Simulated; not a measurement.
# InGaN2: the cost of one run

All numbers below are computed with an electronic-structure code (DFT, plane waves, PAW, no spin polarisation).

**1. The starting structure**

The cell holds 4 atoms (GaInN2): a = 5.853 Å, b = 5.853 Å, c = 5.853 Å, α = 33.30°, β = 33.30°, γ = 33.30°.

Coordinates:

```xyz
4
Lattice="1.6771 0.9683 5.5235 -1.6771 0.9683 5.5235 0.0000 -1.9366 5.5235" Properties=species:S:1:pos:R:3 pbc="T T T"
Ga    1.6771    0.9683    5.5064
In    0.0000    0.0000    8.2765
N     0.0000    0.0000    6.1048
N     0.0000    0.0000   14.6343
```

**2. Run 1: PBE**

File input.yaml:

```yaml
crystal:
  lattice:
    - [1.6771431271, 0.9682990359, 5.5235297019]
    - [-1.6771431271, 0.9682990359, 5.5235297019]
    - [0.0, -1.9365980718, 5.5235297019]
  atoms:
    - { symbol: Ga, position: [0.9989676312, -0.0010323688, -0.0010323688] }
    - { symbol: In, position: [0.4994718089, 0.4994718089, 0.4994718089] }
    - { symbol: "N", position: [0.3684123774, 0.3684123774, 0.3684123774] }
    - { symbol: "N", position: [0.8831481825, 0.8831481825, 0.8831481825] }
kpoints:
  mp_grid: { grid: [4, 4, 4] }
hamiltonian:
  xc: pbe
scf:
  occupations: { method: fermi_dirac, width: 0.026 }
md:
  ensemble: nvt_nose_hoover
  temperature: 300
  timestep: 1.5
  n_steps: 20
  initial_velocities: maxwell_boltzmann
  seed: 2572
```

Command:

```console
dft run input.yaml --threads 4 --pin off --max-ram 3686MiB --backend cpu --events-out ev --progress --plain --runs-dir out
```

What time and memory should one allow on 4 threads of Arm Neoverse V2, shared host?

About 11 s, with a peak of 0.42 GiB.
